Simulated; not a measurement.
# Si2As: from a guess to a relaxed structure, part 2 of 4

Where does this trial cell of Si2As go when cell and atoms are let free?

DFT PBE, scalar-relativistic, plane waves, PAW.

## (3) A loose first relaxation

Contents of input.yaml:

```yaml
crystal:
  lattice:
    - [3.7628628, 0.0, 0.0]
    - [0.0, 3.7628628, 0.0]
    - [0.0, 0.0, 6.64489961]
  atoms:
    - { symbol: Si, position: [0.0, 0.0, 0.0] }
    - { symbol: Si, position: [0.5, 0.5, 0.0] }
    - { symbol: Si, position: [0.5, 0.0, 0.67500001] }
    - { symbol: Si, position: [0.0, 0.5, 0.32499999] }
    - { symbol: As, position: [0.5, 0.0, 0.27500001] }
    - { symbol: As, position: [0.0, 0.5, 0.72499999] }
basis:
  ecutwfc: 420
kpoints:
  mp_grid: { grid: [4, 4, 4] }
hamiltonian:
  xc: pbe
scf:
  occupations: { method: gaussian, width: 0.1 }
  lower_state_search: "off"
output:
  forces: true
  stress: true
  eigenvalues: true
relax:
  adjacent_minimum: "off"
  f_tol: 0.04
  max_steps: 70
  cell: { stress_tol: 0.4 }
```

The run is started by

```bash
dft run input.yaml --threads 1 --pin off --max-ram 2560MiB --backend cpu --events-out ev --progress --plain --runs-dir out
```

Standard output:

```text
Warning: RAYON_NUM_THREADS=1 ignored (pool sized by the plan → 1); use --threads N
Engine: dft, x86_64-unknown-linux-gnu
Pseudopotentials: kind: paw
Pseudopotential: Si, paw, valence charge 4, recommended cutoff 420 eV (normal), Si.paw
Pseudopotential: As, paw, valence charge 15, recommended cutoff 420 eV (normal), As.paw
Functional definition: PBE
  parameter kappa = 0.804
  parameter beta = 0.06672455060314922
  exchange = pbe_x(kappa = kappa, mu = beta*pi^2/3)
  correlation = pbe_c(beta = beta)
Crystal: 6 atoms, lattice volume = 94.086 Å³
Basis set: ecut = 420 eV, 1815 PW (Γ), exchange–correlation on 54×54×90 points (8 copies of the dense FFT grid, shifted against one another)
Bands: 29, of which v1, the nominal top of the filled ones, is band 23 counted from 1 (22 counted from 0)
Symmetry: 16 space group operations
Space group: P4/nmm (ITA 129), of the structure as read, at distance tolerance 4.5e-5 Å
k-points: 18 of 64
Non-local potential: Si, projectors of the file, l = 0: 2, l = 1: 2, l = 2: 2
Non-local potential: As, projectors of the file, l = 0: 2, l = 1: 2, l = 2: 3, l = 3: 1
PAW form: soft (Blöchl's): semilocal exchange-correlation on the pseudo side does not see the compensation charge
PAW one-centre angular grid: Si, 110 points (default); XC on 64 Gauss nodes
PAW one-centre angular grid: As, 590 points (default); XC on 64 Gauss nodes
Initial density: superposition of atomic densities (neutral atoms: chi_scale 0, normalization atom), corrected by the library's trained network
Initial wavefunctions: pseudopotential atomic-orbital guess
Functional: x = pbe(κ = 0.804, μ = 0.2195149727645171), c = pbe(β = 0.06672455060314922)
SCF iter   1: F=—  HF=-12251.699816 eV  |F-HF|=—  |Δ(HF+E_count)|=         —  Δρ=3.84e-3  dr2=5.56e-2  ethr=1.77e-3  ⟨swp⟩=6.0  Hψ=2311  notcnv=0  defer=1
preconditioner: auto → Kerker (q_TF=auto, 2.422 Å⁻¹)  [metal: Δε(μ)=0.056 eV  Ē_g=8.405 eV  σ=0.100 eV  W_gap=0.30  n_scr=20 (ndim 8)  ℏωp=19.5 eV  f_vac=0.000  D(μ)=3.08/eV (n_scr^D=20)]
SCF iter   2: F=—  HF=-12251.693990 eV  |F-HF|=—  |Δ(HF+E_count)|=   5.83e-3  Δρ=2.27e-3  dr2=1.97e-2  ethr=1.21e-4  ⟨swp⟩=1.1  Hψ=667  notcnv=0  defer=1
SCF iter   3: F=—  HF=-12251.690707 eV  |F-HF|=—  |Δ(HF+E_count)|=   3.28e-3  Δρ=3.76e-4  dr2=5.39e-4  ethr=4.27e-5  ⟨swp⟩=2.1  Hψ=635  notcnv=0  defer=1
SCF iter   4: F=—  HF=-12251.690641 eV  |F-HF|=—  |Δ(HF+E_count)|=   6.65e-5  Δρ=1.51e-4  dr2=2.30e-5  ethr=1.17e-6  ⟨swp⟩=2.0  Hψ=931  notcnv=0  defer=1
SCF iter   5: F=—  HF=-12251.690627 eV  |F-HF|=—  |Δ(HF+E_count)|=   1.43e-5  Δρ=9.31e-5  dr2=8.27e-6  ethr=5.01e-8  ⟨swp⟩=2.0  Hψ=928  notcnv=0  defer=1
SCF iter   6: F=—  HF=-12251.690627 eV  |F-HF|=—  |Δ(HF+E_count)|=   3.02e-7  Δρ=2.28e-5  dr2=9.32e-7  ethr=1.80e-8  ⟨swp⟩=2.9  Hψ=917  notcnv=0  defer=1
SCF iter   7: F=-12251.690627 eV  HF=-12251.690627 eV  |F-HF|=6.11e-9  |Δ(HF+E_count)|=   6.90e-8  Δρ=4.69e-6  dr2=3.05e-8  ethr=2.17e-10  ⟨swp⟩=6.5  Hψ=2559  notcnv=0
SCF 1 converged in 7 iterations: F = -12251.690627 eV  dr2 = 3.05e-8
relax step   1: F+E_penalty+E_count = -12251.69062700 eV  Δ(F+E_penalty+E_count) = +0.000e0 eV  max|allowed force component| = 2.406e0 eV/Å  Δτ_max = 0.0000 Å  P = +9.861 GPa  Ω = 94.086 Å³  (7 SCF iters, dr2 threshold 1.00e-7 eV, accepted)
Crystal: 6 atoms, lattice volume = 99.361 Å³
Basis set: ecut = 420 eV, 1959 PW (Γ), exchange–correlation on 54×54×90 points (8 copies of the dense FFT grid, shifted against one another)
Initial density: handed on by an earlier stage of this run
Initial wavefunctions: those handed on with the density
iter 1 solved again at ethr=1.30e-4 eV; its pass at ethr=3.10e-3 eV (dr2=5.97e-2 eV) is discarded
SCF iter   1: F=—  HF=-12252.607397 eV  |F-HF|=—  |Δ(HF+E_count)|=         —  Δρ=8.51e-3  dr2=6.03e-2  ethr=1.30e-4  ⟨swp⟩=1.1  Hψ=3108  notcnv=0
preconditioner: auto → Kerker (q_TF=auto, 2.400 Å⁻¹)  [metal: Δε(μ)=0.081 eV  Ē_g=8.116 eV  σ=0.100 eV  W_gap=0.41  n_scr=20 (ndim 8)  ℏωp=19.0 eV  f_vac=0.000  D(μ)=2.70/eV (n_scr^D=16)]
SCF iter   2: F=—  HF=-12252.597674 eV  |F-HF|=—  |Δ(HF+E_count)|=   9.72e-3  Δρ=5.04e-3  dr2=2.18e-2  ethr=1.30e-4  ⟨swp⟩=1.0  Hψ=522  notcnv=0
SCF iter   3: F=—  HF=-12252.592935 eV  |F-HF|=—  |Δ(HF+E_count)|=   4.74e-3  Δρ=5.07e-4  dr2=2.55e-4  ethr=4.74e-5  ⟨swp⟩=2.9  Hψ=979  notcnv=0
SCF iter   4: F=—  HF=-12252.592773 eV  |F-HF|=—  |Δ(HF+E_count)|=   1.62e-4  Δρ=2.58e-4  dr2=8.52e-5  ethr=5.53e-7  ⟨swp⟩=2.0  Hψ=929  notcnv=0
SCF iter   5: F=—  HF=-12252.592762 eV  |F-HF|=—  |Δ(HF+E_count)|=   1.05e-5  Δρ=8.24e-5  dr2=1.07e-5  ethr=1.85e-7  ⟨swp⟩=2.6  Hψ=882  notcnv=0
SCF iter   6: F=—  HF=-12252.592762 eV  |F-HF|=—  |Δ(HF+E_count)|=   5.03e-7  Δρ=1.86e-5  dr2=8.05e-7  ethr=2.33e-8  ⟨swp⟩=2.6  Hψ=884  notcnv=0
SCF iter   7: F=-12252.592762 eV  HF=-12252.592762 eV  |F-HF|=1.72e-8  |Δ(HF+E_count)|=   2.98e-9  Δρ=3.37e-6  dr2=3.50e-8  ethr=1.30e-9  ⟨swp⟩=5.6  Hψ=2149  notcnv=0
SCF 2 converged in 7 iterations: F = -12252.592762 eV  dr2 = 3.50e-8
relax step   2: F+E_penalty+E_count = -12252.59276181 eV  Δ(F+E_penalty+E_count) = -9.021e-1 eV  max|allowed force component| = 9.560e-1 eV/Å  Δτ_max = 0.1567 Å  P = +2.572 GPa  Ω = 99.361 Å³  energy of the carried Pulay correction = -9.420e-4 eV  (7 SCF iters, dr2 threshold 6.00e-7 eV, accepted)
Crystal: 6 atoms, lattice volume = 101.313 Å³
Basis set: ecut = 420 eV, 1983 PW (Γ), exchange–correlation on 54×54×90 points (8 copies of the dense FFT grid, shifted against one another)
iter 1 solved again at ethr=7.64e-5 eV; its pass at ethr=3.10e-3 eV (dr2=3.51e-2 eV) is discarded
SCF iter   1: F=—  HF=-12252.831156 eV  |F-HF|=—  |Δ(HF+E_count)|=         —  Δρ=5.47e-3  dr2=3.56e-2  ethr=7.64e-5  ⟨swp⟩=1.3  Hψ=3112  notcnv=0
preconditioner: auto → Resta (q_TF=auto, 2.392 Å⁻¹)  ε∞=6.6  [insulator: Δε(μ)=0.160 eV  Ē_g=7.983 eV  σ=0.100 eV  W_gap=0.71  n_scr=20 (ndim 8)  ℏωp=18.8 eV  f_vac=0.000  D(μ)=1.63/eV (n_scr^D=6)  ε∞_Penn≈6.6]
SCF iter   2: F=—  HF=-12252.825834 eV  |F-HF|=—  |Δ(HF+E_count)|=   5.32e-3  Δρ=3.04e-3  dr2=6.89e-3  ethr=7.64e-5  ⟨swp⟩=1.5  Hψ=556  notcnv=0
SCF iter   3: F=—  HF=-12252.824772 eV  |F-HF|=—  |Δ(HF+E_count)|=   1.06e-3  Δρ=6.06e-4  dr2=3.46e-4  ethr=1.50e-5  ⟨swp⟩=2.6  Hψ=952  notcnv=0
SCF iter   4: F=—  HF=-12252.824802 eV  |F-HF|=—  |Δ(HF+E_count)|=   3.01e-5  Δρ=1.49e-4  dr2=2.37e-5  ethr=7.51e-7  ⟨swp⟩=2.0  Hψ=936  notcnv=0
SCF iter   5: F=—  HF=-12252.824789 eV  |F-HF|=—  |Δ(HF+E_count)|=   1.31e-5  Δρ=4.98e-5  dr2=2.23e-6  ethr=5.16e-8  ⟨swp⟩=2.0  Hψ=938  notcnv=0
SCF iter   6: F=-12252.824789 eV  HF=-12252.824789 eV  |F-HF|=1.69e-8  |Δ(HF+E_count)|=   4.19e-7  Δρ=1.34e-5  dr2=1.52e-7  ethr=1.30e-9  ⟨swp⟩=7.0  Hψ=2502  notcnv=0
SCF 3 converged in 6 iterations: F = -12252.824789 eV  dr2 = 1.52e-7
relax step   3: F+E_penalty+E_count = -12252.82478890 eV  Δ(F+E_penalty+E_count) = -2.320e-1 eV  max|allowed force component| = 3.063e-1 eV/Å  Δτ_max = 0.1455 Å  P = -0.146 GPa  Ω = 101.313 Å³  energy of the carried Pulay correction = -1.278e-3 eV  (6 SCF iters, dr2 threshold 6.00e-7 eV, accepted)
Crystal: 6 atoms, lattice volume = 100.852 Å³
Basis set: ecut = 420 eV, 1967 PW (Γ), exchange–correlation on 54×54×90 points (8 copies of the dense FFT grid, shifted against one another)
iter 1 solved again at ethr=1.30e-4 eV; its pass at ethr=3.10e-3 eV (dr2=6.00e-2 eV) is discarded
SCF iter   1: F=—  HF=-12252.904884 eV  |F-HF|=—  |Δ(HF+E_count)|=         —  Δρ=4.84e-3  dr2=6.28e-2  ethr=1.30e-4  ⟨swp⟩=1.0  Hψ=2775  notcnv=0
preconditioner: auto → Kerker (q_TF=auto, 2.394 Å⁻¹)  [metal: Δε(μ)=0.052 eV  Ē_g=7.983 eV  σ=0.100 eV  W_gap=0.28  n_scr=20 (ndim 8)  ℏωp=18.9 eV  f_vac=0.000  D(μ)=2.81/eV (n_scr^D=16)]
SCF iter   2: F=—  HF=-12252.897860 eV  |F-HF|=—  |Δ(HF+E_count)|=   7.02e-3  Δρ=2.85e-3  dr2=2.15e-2  ethr=1.30e-4  ⟨swp⟩=1.0  Hψ=522  notcnv=0
SCF iter   3: F=—  HF=-12252.894382 eV  |F-HF|=—  |Δ(HF+E_count)|=   3.48e-3  Δρ=4.65e-4  dr2=4.01e-4  ethr=4.67e-5  ⟨swp⟩=2.0  Hψ=610  notcnv=0
SCF iter   4: F=—  HF=-12252.894261 eV  |F-HF|=—  |Δ(HF+E_count)|=   1.22e-4  Δρ=2.46e-4  dr2=8.60e-5  ethr=8.71e-7  ⟨swp⟩=2.0  Hψ=942  notcnv=0
SCF iter   5: F=—  HF=-12252.894233 eV  |F-HF|=—  |Δ(HF+E_count)|=   2.81e-5  Δρ=7.96e-5  dr2=1.17e-5  ethr=1.87e-7  ⟨swp⟩=2.1  Hψ=932  notcnv=0
SCF iter   6: F=—  HF=-12252.894233 eV  |F-HF|=—  |Δ(HF+E_count)|=   3.48e-7  Δρ=2.13e-5  dr2=7.78e-7  ethr=2.54e-8  ⟨swp⟩=2.4  Hψ=682  notcnv=0
SCF iter   7: F=-12252.894233 eV  HF=-12252.894233 eV  |F-HF|=3.08e-9  |Δ(HF+E_count)|=   1.73e-7  Δρ=4.39e-6  dr2=2.96e-8  ethr=1.30e-9  ⟨swp⟩=5.6  Hψ=2137  notcnv=0
SCF 4 converged in 7 iterations: F = -12252.894233 eV  dr2 = 2.96e-8
relax step   4: F+E_penalty+E_count = -12252.89423307 eV  Δ(F+E_penalty+E_count) = -6.944e-2 eV  max|allowed force component| = 2.023e-1 eV/Å  Δτ_max = 0.1014 Å  P = -0.567 GPa  Ω = 100.852 Å³  energy of the carried Pulay correction = -1.199e-3 eV  (7 SCF iters, dr2 threshold 6.00e-7 eV, accepted)
Crystal: 6 atoms, lattice volume = 99.232 Å³
Basis set: ecut = 420 eV, 1951 PW (Γ), exchange–correlation on 54×54×90 points (8 copies of the dense FFT grid, shifted against one another)
iter 1 solved again at ethr=1.65e-4 eV; its pass at ethr=3.10e-3 eV (dr2=7.58e-2 eV) is discarded
SCF iter   1: F=—  HF=-12252.926517 eV  |F-HF|=—  |Δ(HF+E_count)|=         —  Δρ=4.99e-3  dr2=8.10e-2  ethr=1.65e-4  ⟨swp⟩=1.1  Hψ=2810  notcnv=0
preconditioner: auto → Resta (q_TF=auto, 2.400 Å⁻¹)  ε∞=6.6  [insulator: Δε(μ)=0.153 eV  Ē_g=8.049 eV  σ=0.100 eV  W_gap=0.66  n_scr=20 (ndim 8)  ℏωp=19.0 eV  f_vac=0.000  D(μ)=1.88/eV (n_scr^D=8)  ε∞_Penn≈6.6]
SCF iter   2: F=—  HF=-12252.914142 eV  |F-HF|=—  |Δ(HF+E_count)|=   1.24e-2  Δρ=2.43e-3  dr2=6.79e-3  ethr=1.65e-4  ⟨swp⟩=1.9  Hψ=598  notcnv=0
SCF iter   3: F=—  HF=-12252.913135 eV  |F-HF|=—  |Δ(HF+E_count)|=   1.01e-3  Δρ=9.56e-4  dr2=6.96e-4  ethr=1.48e-5  ⟨swp⟩=2.0  Hψ=630  notcnv=0
SCF iter   4: F=—  HF=-12252.913086 eV  |F-HF|=—  |Δ(HF+E_count)|=   4.83e-5  Δρ=1.43e-4  dr2=2.62e-5  ethr=1.51e-6  ⟨swp⟩=2.2  Hψ=906  notcnv=0
SCF iter   5: F=—  HF=-12252.913053 eV  |F-HF|=—  |Δ(HF+E_count)|=   3.34e-5  Δρ=5.36e-5  dr2=2.20e-6  ethr=5.68e-8  ⟨swp⟩=2.0  Hψ=941  notcnv=0
SCF iter   6: F=-12252.913053 eV  HF=-12252.913053 eV  |F-HF|=2.51e-8  |Δ(HF+E_count)|=   2.38e-7  Δρ=8.76e-6  dr2=8.53e-8  ethr=1.30e-9  ⟨swp⟩=6.4  Hψ=2416  notcnv=0
SCF 5 converged in 6 iterations: F = -12252.913053 eV  dr2 = 8.53e-8
relax step   5: F+E_penalty+E_count = -12252.91305324 eV  Δ(F+E_penalty+E_count) = -1.882e-2 eV  max|allowed force component| = 6.775e-2 eV/Å  Δτ_max = 0.1028 Å  P = +0.169 GPa  Ω = 99.232 Å³  energy of the carried Pulay correction = -9.196e-4 eV  (6 SCF iters, dr2 threshold 6.00e-7 eV, accepted)
Crystal: 6 atoms, lattice volume = 99.533 Å³
iter 1 solved again at ethr=1.41e-5 eV; its pass at ethr=3.10e-3 eV (dr2=6.49e-3 eV) is discarded
SCF iter   1: F=—  HF=-12252.917191 eV  |F-HF|=—  |Δ(HF+E_count)|=         —  Δρ=1.55e-3  dr2=6.54e-3  ethr=1.41e-5  ⟨swp⟩=2.2  Hψ=2605  notcnv=0
preconditioner: auto → Resta (q_TF=auto, 2.399 Å⁻¹)  ε∞=6.6  [insulator: Δε(μ)=0.164 eV  Ē_g=8.054 eV  σ=0.100 eV  W_gap=0.71  n_scr=20 (ndim 8)  ℏωp=19.0 eV  f_vac=0.000  D(μ)=1.94/eV (n_scr^D=8)  ε∞_Penn≈6.6]
SCF iter   2: F=—  HF=-12252.916235 eV  |F-HF|=—  |Δ(HF+E_count)|=   9.56e-4  Δρ=8.08e-4  dr2=6.44e-4  ethr=1.41e-5  ⟨swp⟩=2.0  Hψ=591  notcnv=0
SCF iter   3: F=—  HF=-12252.916149 eV  |F-HF|=—  |Δ(HF+E_count)|=   8.53e-5  Δρ=2.99e-4  dr2=6.66e-5  ethr=1.40e-6  ⟨swp⟩=1.6  Hψ=569  notcnv=0
SCF iter   4: F=—  HF=-12252.916222 eV  |F-HF|=—  |Δ(HF+E_count)|=   7.29e-5  Δρ=3.78e-5  dr2=2.02e-6  ethr=1.45e-7  ⟨swp⟩=2.2  Hψ=905  notcnv=0
SCF iter   5: F=-12252.916219 eV  HF=-12252.916219 eV  |F-HF|=8.84e-9  |Δ(HF+E_count)|=   3.14e-6  Δρ=1.64e-5  dr2=1.74e-7  ethr=1.30e-9  ⟨swp⟩=7.2  Hψ=2666  notcnv=0
SCF 6 converged in 5 iterations: F = -12252.916219 eV  dr2 = 1.74e-7
relax step   6: F+E_penalty+E_count = -12252.91621900 eV  Δ(F+E_penalty+E_count) = -3.166e-3 eV  max|allowed force component| = 3.952e-2 eV/Å  Δτ_max = 0.0333 Å  P = +0.052 GPa  Ω = 99.533 Å³  energy of the carried Pulay correction = -9.719e-4 eV  (5 SCF iters, dr2 threshold 6.00e-7 eV, accepted)
Basis set: ecut = 420 eV, 1959 PW (Γ), exchange–correlation on 54×54×96 points (8 copies of the dense FFT grid, shifted against one another)
Initial wavefunctions: pseudopotential atomic-orbital guess (no wavefunctions were taken with the density)
iter 1 solved again at ethr=1.17e-7 eV; its pass at ethr=3.10e-3 eV (dr2=5.37e-5 eV) is discarded
SCF iter   1: F=—  HF=-12252.917648 eV  |F-HF|=—  |Δ(HF+E_count)|=         —  Δρ=6.12e-5  dr2=5.12e-7  ethr=1.17e-7  ⟨swp⟩=2.9  Hψ=3506  notcnv=0
preconditioner: auto → Resta (q_TF=auto, 2.399 Å⁻¹)  ε∞=6.6  [insulator: Δε(μ)=0.165 eV  Ē_g=8.051 eV  σ=0.100 eV  W_gap=0.71  n_scr=20 (ndim 8)  ℏωp=19.0 eV  f_vac=0.000  D(μ)=1.91/eV (n_scr^D=8)  ε∞_Penn≈6.6]
SCF iter   2: F=—  HF=-12252.917669 eV  |F-HF|=—  |Δ(HF+E_count)|=   2.15e-5  Δρ=3.38e-5  dr2=2.01e-7  ethr=1.11e-9  ⟨swp⟩=2.0  Hψ=941  notcnv=0
SCF iter   3: F=—  HF=-12252.917671 eV  |F-HF|=—  |Δ(HF+E_count)|=   1.40e-6  Δρ=1.15e-5  dr2=2.99e-8  ethr=4.37e-10  ⟨swp⟩=2.1  Hψ=752  notcnv=0
SCF iter   4: F=-12252.917671 eV  HF=-12252.917671 eV  |F-HF|=5.91e-10  |Δ(HF+E_count)|=   1.42e-7  Δρ=1.30e-6  dr2=1.31e-9  ethr=8.35e-12  ⟨swp⟩=3.8  Hψ=2137  notcnv=0
SCF 7 converged in 4 iterations: F = -12252.917671 eV  dr2 = 1.31e-9
relax step   7: F+E_penalty+E_count = -12252.91767065 eV  Δ(F+E_penalty+E_count) = -1.452e-3 eV  max|allowed force component| = 3.943e-2 eV/Å  Δτ_max = 0.0000 Å  P = +0.072 GPa  Ω = 99.533 Å³  stress off target by 8.10e-2 GPa  SCF on the basis re-selected at this cell (its energy is not comparable with the rows above)  (4 SCF iters)
basis re-selected at this cell: Δ(F+E_penalty+E_count) = -1.452e-3 eV, ΔP = +0.020 GPa vs the last step (what re-selecting the basis moved, of the pressure what is left beyond the Pulay correction that the steps carried, after the strain that the cell walked since its last selection, with what the two solves' SCF thresholds leave and, on support functions, any second-order correction that the steps lacked; it is no measure of the basis error at this ecutwfc). The dense FFT grid was sized anew with the basis: this SCF ran on 27×27×48 points, the steps before it on 27×27×45, so part of this shift can come from that change (see relax.cell in the input reference). This SCF's stress stands 8.10e-2 GPa from its target on what of the cell is left free (relax.cell.stress_tol is 4.00e-1 GPa) and its largest allowed force component is 3.94e-2 eV/Å (relax.f_tol is 4.00e-2 eV/Å): within both
SCF converged after 4 iterations
Free energy (F): -12252.917671 eV
Harris-Foulkes:  -12252.917671 eV  (|F-HF|=5.91e-10)
Internal energy: -12252.908112 eV  (E = F + TS)
E sigma→0 (E₀):  -12252.912891 eV
Entropy (-TS):   -0.009559 eV (-1.593 meV/atom)
Fermi energy:    10.934924 eV
--- Per-component energies (eV) ---
  E_band       = -371.229579
  E_kinetic    = 366.002928
  E_local      = -3999.276574  (includes V_loc(G=0)·N_el)
  E_nonlocal   = -1239.314427
  E_hartree    = 2196.023687
  E_xc         = -381.701601
  E_vxc        = -348.695069  (∫ρ·V_xc dr)
  E_paw        = -5717.783113  (= ΣΔE_a)
  E_vpaw       = 458.006905  (= ΣTr[D̂ρ^β])
  E_aug_tail   = 0.000046  (compensation charges beyond the density's cutoff)
  E_ewald      = -3476.859059
  E_smearing   = -0.009559  (= −TS)
  E_closure    = -0.000000  (closes the sum)
  Σ components = -12252.917671   (vs F -12252.917671, Δ=0.00e0)
--- Forces (eV/Å), atoms counted from 1 ---
  atom   1  Si     0.00000000     0.00000000    -0.00000000
  atom   2  Si    -0.00000000     0.00000000    -0.00000000
  atom   3  Si     0.00000000     0.00000000     0.03943012
  atom   4  Si     0.00000000     0.00000000    -0.03943012
  atom   5  As     0.00000000     0.00000000    -0.00989524
  atom   6  As     0.00000000     0.00000000     0.00989524
  max |Σ_I F_I| component: 1.39e-17 eV/Å
--- Stress (GPa, compression-positive) ---
        0.081039       0.000000       0.000000
        0.000000       0.081039       0.000000
        0.000000       0.000000       0.052609
  P = ⅓ Tr σ = 0.0716 GPa (0.716 kbar)
--- Band table (eV; the first three rows and the last of 18) ---
  k-point 0: bands = ["-25.1280", "-25.1247", "-25.1148", "-25.1148", "-25.1103", "-25.1103", "-25.0939", "-25.0912", "-25.0908", "-25.0892", "-3.6785", "-1.3947", "-0.1588", "4.3788", "6.4029", "6.4029", "7.5806", "7.9002", "8.6577", "8.6577", "8.7641", "8.8907", "9.6381", "9.6381", "9.8841", "11.5622", "14.3840", "15.0684", "15.0684"]
  k-point 1: bands = ["-25.1280", "-25.1247", "-25.1147", "-25.1147", "-25.1103", "-25.1103", "-25.0939", "-25.0912", "-25.0908", "-25.0892", "-3.5055", "-2.1212", "0.7807", "4.3109", "6.5136", "6.5684", "6.5684", "7.2926", "7.9234", "7.9237", "7.9237", "10.5193", "10.5193", "10.5853", "11.3381", "11.6917", "14.7150", "14.9689", "14.9689"]
  k-point 2: bands = ["-25.1280", "-25.1247", "-25.1147", "-25.1147", "-25.1103", "-25.1103", "-25.0939", "-25.0912", "-25.0908", "-25.0892", "-3.1015", "-2.8318", "1.6698", "4.0083", "5.6252", "6.9369", "6.9369", "7.0016", "7.2558", "7.2558", "7.9475", "11.1525", "11.2388", "11.2388", "11.6896", "13.2016", "14.6076", "14.6076", "14.7437"]
  k-point 17: bands = ["-25.1248", "-25.1248", "-25.1160", "-25.1160", "-25.1103", "-25.1103", "-25.0942", "-25.0942", "-25.0861", "-25.0861", "-0.0812", "-0.0812", "2.5309", "2.5309", "2.5511", "2.5511", "4.0087", "4.0087", "7.4623", "7.4623", "8.1974", "8.1974", "8.2305", "8.2305", "10.4492", "10.4492", "17.2336", "17.2336", "18.5327"]
--- Relaxed structure (6 steps of the walk, 6 accepted, 1 SCFs on fresh bases) ---
  F+E_penalty+E_count = -12252.91767065 eV   max|allowed force component| = 3.943e-2 eV/Å   (the final SCF, on the basis selected at the relaxed cell)
  cell:  # Å, volume = 99.5331 Å³
    - [3.776425550622175, 3.9834296116229284e-35, 0.0]
    - [3.9834296116229284e-35, 3.776425550622175, 0.0]
    - [0.0, 0.0, 6.979199858279074]
  atoms:
    - { symbol: Si, position: [1.85270245922246e-35, 9.330156269465627e-36, -1.044243602034979e-18] }
    - { symbol: Si, position: [0.5, 0.5, -1.044243602034979e-18] }
    - { symbol: Si, position: [0.5, -9.063580376052323e-36, 0.7130967486943167] }
    - { symbol: Si, position: [4.93165402814612e-36, 0.5, 0.2869032513056833] }
    - { symbol: As, position: [0.5, -5.064941974852769e-36, 0.34134027218796764] }
    - { symbol: As, position: [-7.863988855692456e-36, 0.5, 0.6586597278120324] }
```

Wall time 13 s (1 thread of Intel Xeon 6975P-C (Granite Rapids), shared host); peak memory 0.42 GiB.

The steps of the relaxation:

```
step  E - E(step 1) (eV/cell)  largest force component (eV/Å)  pressure (GPa)  volume (Å³)
   1                   0.0000                          2.4059            9.86        94.09
   2                  -0.9021                          0.9560            2.57        99.36
   3                  -1.1342                          0.3063           -0.15       101.31
   4                  -1.2036                          0.2023           -0.57       100.85
   5                  -1.2224                          0.0677            0.17        99.23
   6                  -1.2256                          0.0395            0.05        99.53
   7                  -1.2270                          0.0394            0.07        99.53
```

Step 1 is the start. Step 7 repeats the geometry before it on a plane-wave basis chosen anew for that cell, so its energy need not be comparable with the rows above.

|  | before | after | change |
| --- | --- | --- | --- |
| a (Å) | 3.763 | 3.776 | +0.4 % |
| b (Å) | 3.763 | 3.776 | +0.4 % |
| c (Å) | 6.645 | 6.979 | +5.0 % |
| volume (Å³/atom) | 15.68 | 16.59 | +5.8 % |
| shortest distance (Å) | 2.623 | 2.595 | -1.1 % |
| space group (0.01 Å) | P4/nmm | P4/nmm | same |

Forces and stress were held to the start's 16 operations: a distortion of lower symmetry was not tested.

(Continued in part 3 of 4.)
